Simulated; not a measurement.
# CaPd: the cost of one run

Program: an electronic-structure code. Level of theory: reference: DFT r2SCAN, plane waves, PAW, scalar-relativistic, no spin polarisation. These are calculated values, not measurements.

**1. The system as given**

Symmetry: Pm-3m, No. 221, cubic system. The conventional cell has a = 3.425 Å, b = 3.425 Å, c = 3.425 Å, α = 90.00°, β = 90.00°, γ = 90.00°. Around Pd (site symmetry m-3m) lie 8 Ca at 2.97 Å. Around Ca (site symmetry m-3m) lie 8 Pd at 2.97 Å.

Structure file:

```xyz
2
Lattice="3.4253 0.0000 0.0000 0.0000 3.4253 0.0000 0.0000 0.0000 3.4253" Properties=species:S:1:pos:R:3 pbc="T T T"
Pd    0.0000    0.0000    0.0000
Ca    1.7126    1.7126    1.7126
```

**2. Baseline**

The input, input.yaml:

```yaml
crystal:
  lattice:
    - [3.42529, 0.0, 0.0]
    - [0.0, 3.42529, 0.0]
    - [0.0, 0.0, 3.42529]
  atoms:
    - { symbol: Pd, position: [0.0, 0.0, 0.0] }
    - { symbol: Ca, position: [0.5, 0.5, 0.5] }
  symmetry: { tolerance: 0.0003 }
kpoints:
  mp_grid: { grid: [5, 5, 5], shift: [0, 0, 0] }
magnetization:
  spin_polarized: false
scf:
  occupations: { method: fermi_dirac }
hamiltonian:
  pseudopotentials: { kind: paw }
  xc: r2scan
basis:
  ecutwfc: 500
output:
  forces: true
  stress: true
  eigenvalues: true
```

The run is started by

```bash
$ dft run input.yaml --threads 1 --pin off --max-ram 2560MiB --backend cpu --events-out ev --progress --plain --runs-dir out
```

**Question.** How long does this run take on 1 thread of Arm Neoverse V1, shared host, and how much memory does it need?

About 2 s, with a peak of 0.33 GiB.
